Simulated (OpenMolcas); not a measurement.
# Eu³⁺ with 6 ligands (fluoride): CASSCF levels and susceptibility, part 2 of 2

Which state of Eu³⁺ lies lowest among these ligands, how large is the field, and what χT follows?

OpenMolcas 26.06; ANO-RCC-VDZP, DKH2, active space 6 electrons in 7 orbitals (4f), orbitals: highest spin of each parity. Surroundings: 6 ligands (fluoride) in octahedron coordination (Oh) at 2.31 Å. A charge of +0.5 e stands 3.2 Å behind each ligand. Ligand basis ANO-RCC-VDZP. Earlier steps stand in the parts before.

### 6 State interaction with spin-orbit coupling

a.inp reads:

```
&RASSI
NrOfJobIphs=3 7 77 3
1 2 3 4 5 6 7
1 2 3 4 5 6 7 8 9 10 11 12 13 14 15 16 17 18 19 20 21 22 23 24 25 26 27
28 29 30 31 32 33 34 35 36 37 38 39 40 41 42 43 44 45 46 47 48 49 50 51
52 53 54 55 56 57 58 59 60 61 62 63 64 65 66 67 68 69 70 71 72 73 74 75
76 77
1 2 3
IphNames
JOB001
JOB002
JOB003
EJob
SpinOrbit
DIPRint=1.0
SOCoupling=1000.0
Subsets=2
Property=9
'ANGMOM' 1 'ANGMOM' 2 'ANGMOM' 3 'MLTPL  1' 1 'MLTPL  1' 2 'MLTPL  1' 3
'AMFI' 1 'AMFI' 2 'AMFI' 3
SOProperty=3
'ANGMOM' 1 'ANGMOM' 2 'ANGMOM' 3
```

Log:

```text
SPIN-FREE ENERGIES:
  (Shifted by EMIN (a.u.) =     -11433.3239367586)

 SF State       Relative EMIN(au)   Rel lowest level(eV)    D:o, cm**(-1)

     1             0.0000000000        0.0000000000              0.0000
     2             0.0000000000        0.0000000000              0.0000
     3             0.0000000000        0.0000000000              0.0000
     4             0.0022697485        0.0617630039            498.1522
     5             0.0022697485        0.0617630039            498.1522
     6             0.0022697485        0.0617630039            498.1522
     7             0.0027203010        0.0740231621            597.0371
     8             0.1112316940        3.0267685872          24412.5350
     9             0.1112316940        3.0267685872          24412.5350
    10             0.1112316940        3.0267685872          24412.5350
    11             0.1118357335        3.0432053398          24545.1064
    12             0.1118357335        3.0432053398          24545.1064
    13             0.1259196543        3.4264483499          27636.1697
    14             0.1259196543        3.4264483499          27636.1697
    15             0.1259196543        3.4264483499          27636.1697
    16             0.1260679668        3.4304841368          27668.7205
    17             0.1260679668        3.4304841368          27668.7205
    18             0.1264554604        3.4410283772          27753.7656
    19             0.1264554604        3.4410283772          27753.7656
    20             0.1264554604        3.4410283772          27753.7656
    21             0.1274699383        3.4686337250          27976.4177
    22             0.1274699383        3.4686337250          27976.4177
    23             0.1274699383        3.4686337250          27976.4177
    24             0.1287322189        3.5029821300          28253.4563
    25             0.1287322189        3.5029821300          28253.4563
    26             0.1288522684        3.5062488435          28279.8041
    27             0.1288522684        3.5062488435          28279.8041
    28             0.1288522684        3.5062488435          28279.8041
    29             0.1290335698        3.5111823071          28319.5952
    30             0.1326683156        3.6100887797          29117.3297
    31             0.1327550745        3.6124496082          29136.3710
    32             0.1327550745        3.6124496082          29136.3710
    33             0.1327550745        3.6124496082          29136.3710
    34             0.1328560022        3.6151959909          29158.5221
    35             0.1328560022        3.6151959909          29158.5221
    36             0.1341296257        3.6498530513          29438.0502
    37             0.1341296257        3.6498530513          29438.0502
    38             0.1341296257        3.6498530513          29438.0502
    39             0.1523224211        4.1449042353          33430.9072
    40             0.1523224211        4.1449042353          33430.9072
Eigenvalues of complex Hamiltonian:
   -----------------------------------
  (Shifted by EMIN (a.u.) =     -11433.3239367586)

 SO State       Relative EMIN(au)   Rel lowest level(eV)    D:o, cm**(-1)

     1            -0.0165759353        0.0000000000              0.0000
     2            -0.0149145855        0.0452076302            364.6241
     3            -0.0149145856        0.0452076293            364.6241
     4            -0.0149145856        0.0452076282            364.6241
     5            -0.0123838776        0.1140717003            920.0503
     6            -0.0123838776        0.1140717014            920.0503
     7            -0.0115836851        0.1358460488           1095.6723
     8            -0.0115836851        0.1358460485           1095.6723
     9            -0.0115836851        0.1358460475           1095.6723
    10            -0.0080579762        0.2317854743           1869.4759
    11            -0.0078480650        0.2374974492           1915.5461
    12            -0.0078480651        0.2374974485           1915.5461
    13            -0.0078480650        0.2374974496           1915.5461
    14            -0.0075703515        0.2450544187           1976.4972
    15            -0.0075703515        0.2450544183           1976.4972
    16            -0.0075703515        0.2450544183           1976.4972
    17            -0.0038434329        0.3464690417           2794.4613
    18            -0.0038434328        0.3464690424           2794.4613
    19            -0.0038434328        0.3464690433           2794.4613
    20            -0.0028277361        0.3741075590           3017.3810
    21            -0.0027507670        0.3762019959           3034.2737
    22            -0.0027507670        0.3762019961           3034.2737
    23            -0.0027507670        0.3762019960           3034.2737
    24            -0.0026725833        0.3783294811           3051.4331
    25            -0.0026725833        0.3783294817           3051.4331
    26             0.0016742394        0.4966125537           4005.4504
    27             0.0016742394        0.4966125531           4005.4504
    28             0.0016742394        0.4966125535           4005.4504
    29             0.0017767916        0.4994031392           4027.9580
    30             0.0017767915        0.4994031390           4027.9580
    31             0.0017767915        0.4994031389           4027.9580
    32             0.0018482943        0.5013488285           4043.6510
    33             0.0018482943        0.5013488287           4043.6510
    34             0.0027496807        0.5258768013           4241.4824
    35             0.0027496807        0.5258768017           4241.4824
    36             0.0027496807        0.5258768007           4241.4824
    37             0.0071469222        0.6455318375           5206.5654
    38             0.0071469222        0.6455318390           5206.5654
    39             0.0072421917        0.6481242531           5227.4746
    40             0.0072421916        0.6481242521           5227.4746
    41             0.0072421917        0.6481242549           5227.4747
Weights of the five most important spin-orbit-free states for each spin-orbit state.

 SO State  Total energy (au)           Spin-free states, spin, and weights
 -------------------------------------------------------------------------------------------------------
    1        -0.016576       2 3.0  0.1616    1 3.0  0.1616    3 3.0  0.1616    4 3.0  0.1209    5 3.0  0.1209
    2        -0.014915       3 3.0  0.2539    1 3.0  0.2539    4 3.0  0.1210    5 3.0  0.1209    6 3.0  0.1151
    3        -0.014915       2 3.0  0.2539    3 3.0  0.2539    6 3.0  0.1210    5 3.0  0.1209    4 3.0  0.1151
    4        -0.014915       2 3.0  0.2539    1 3.0  0.2539    4 3.0  0.1209    6 3.0  0.1209    5 3.0  0.1151
    5        -0.012384       2 3.0  0.2483    1 3.0  0.2400    3 3.0  0.2031    6 3.0  0.1535    4 3.0  0.1256
    6        -0.012384       3 3.0  0.2578    1 3.0  0.2209    2 3.0  0.2127    5 3.0  0.1856    4 3.0  0.0614
    7        -0.011584       3 3.0  0.3520    6 3.0  0.1922    4 3.0  0.1922    7 3.0  0.1378    1 3.0  0.0490
    8        -0.011584       1 3.0  0.3520    5 3.0  0.1922    6 3.0  0.1922    7 3.0  0.1378    3 3.0  0.0490
    9        -0.011584       2 3.0  0.3521    5 3.0  0.1922    4 3.0  0.1922    7 3.0  0.1378    1 3.0  0.0490
   10        -0.008058       3 3.0  0.1877    1 3.0  0.1877    2 3.0  0.1877    6 3.0  0.1396    4 3.0  0.1396
   11        -0.007848       7 3.0  0.2062    2 3.0  0.1891    3 3.0  0.1891    5 3.0  0.1552    6 3.0  0.1551
   12        -0.007848       7 3.0  0.2062    2 3.0  0.1892    1 3.0  0.1891    6 3.0  0.1553    4 3.0  0.1552
```

These steps took 93 s in all on 1 thread of Arm Neoverse V1, shared host.

Spin-free states, with their symmetry labels:

```tsv
state	degeneracy	E (cm-1)	free-ion L (%)
7T1	3	0	F (100)
7T2	3	498	F (100)
7A2	1	597	F (100)
5T2	3	24413	D (100)
5E	2	24545	D (100)
5T2	3	27636	L (100)
5E	2	27669	L (99)
5T1	3	27754	L (99)
5T2	3	27976	L (97)
5E	2	28253	L (100)
5T1	3	28280	L (100)
5A1	1	28320	L (100)
5A1	1	29117	G (100)
5T1	3	29136	G (99)
5E	2	29159	G (99)
5T2	3	29438	G (97)
5T1	3	33431	H (100)
5T2	3	33668	H (100)
5E	2	33904	H (100)
5T1	3	33986	H (100)
```

With spin-orbit coupling:

```
E (cm-1)  Degeneracy  Label  2S+1     J  abs mJ (%)
     0.0           1     A1     7  0.14     0 (100)
   364.6           3     T1     7  1.06      1 (66)
   920.1           2      E     7  2.03      2 (50)
    1096           3     T2     7  2.07      1 (65)
    1869           1     A2     7  3.02     2 (100)
    1916           3     T2     7  3.00      1 (42)
    1976           3     T1     7  3.02      3 (41)
    2794           3     T2     7  3.99      3 (57)
    3017           1     A1     7  4.00      0 (58)
    3034           3     T1     7  4.02      1 (58)
    3051           2      E     7  4.03      2 (50)
    4005           3     T1     7  4.98      3 (59)
    4028           3     T2     7  5.03      2 (33)
    4044           2      E     7  5.00      2 (50)
    4241           3     T1     7  5.01      5 (33)
    5207           2      E     7  5.98      0 (43)
    5227           3     T2     7  5.98      1 (53)
    5287           1     A2     7  5.99      2 (69)
    5417           3     T2     7  5.99      5 (40)
    5448           3     T1     7  5.99      4 (33)
    5474           1     A1     7  6.00      4 (87)
   20694           1     A1     5  0.04     0 (100)
   22226           3     T1     5  1.01      1 (67)
   24822           3     T2     5  2.01      1 (67)
```

The table of states holds 20 of 36 computed; the rest, higher up, is left out.

Powder χT (cm³ K/mol): 0.01 at 2 K, 0.03 at 5 K, 0.06 at 10 K, 0.11 at 20 K, 0.29 at 50 K, 0.57 at 100 K, 0.83 at 150 K, 1.04 at 200 K, 1.21 at 250 K, 1.34 at 300 K.

The orbitals of the open shell are 100 to 100 % metal; the Mulliken charge of the metal is +2.44 e.

### 7 Outcome

What follows sums up all 2 parts.

```
                                            quantity                            value
                                              method                           CASSCF
                              spin-free ground state  7T1, 3-fold in its orbital part
first state of the same spin within the active space                  7T2 at 498 cm⁻¹
                                        lowest level                        1-fold A1
                                          next level                       364.6 cm⁻¹
                                         χT at 300 K                   1.34 cm³ K/mol
                           effective moment at 300 K                          3.27 μB
```

**Reading.** The spin-free ground state (7T1) comes to 100 % from free-ion F terms and keeps the highest spin of the shell. The quintets, triplets rest on orbitals optimised for another spin in at least one step, which raises them against the optimised states. Not all states of the active space went into the spin-orbit step. High states of lower spin are left out of the spin-orbit mixing, and CASSCF puts spin-flip levels too high. 
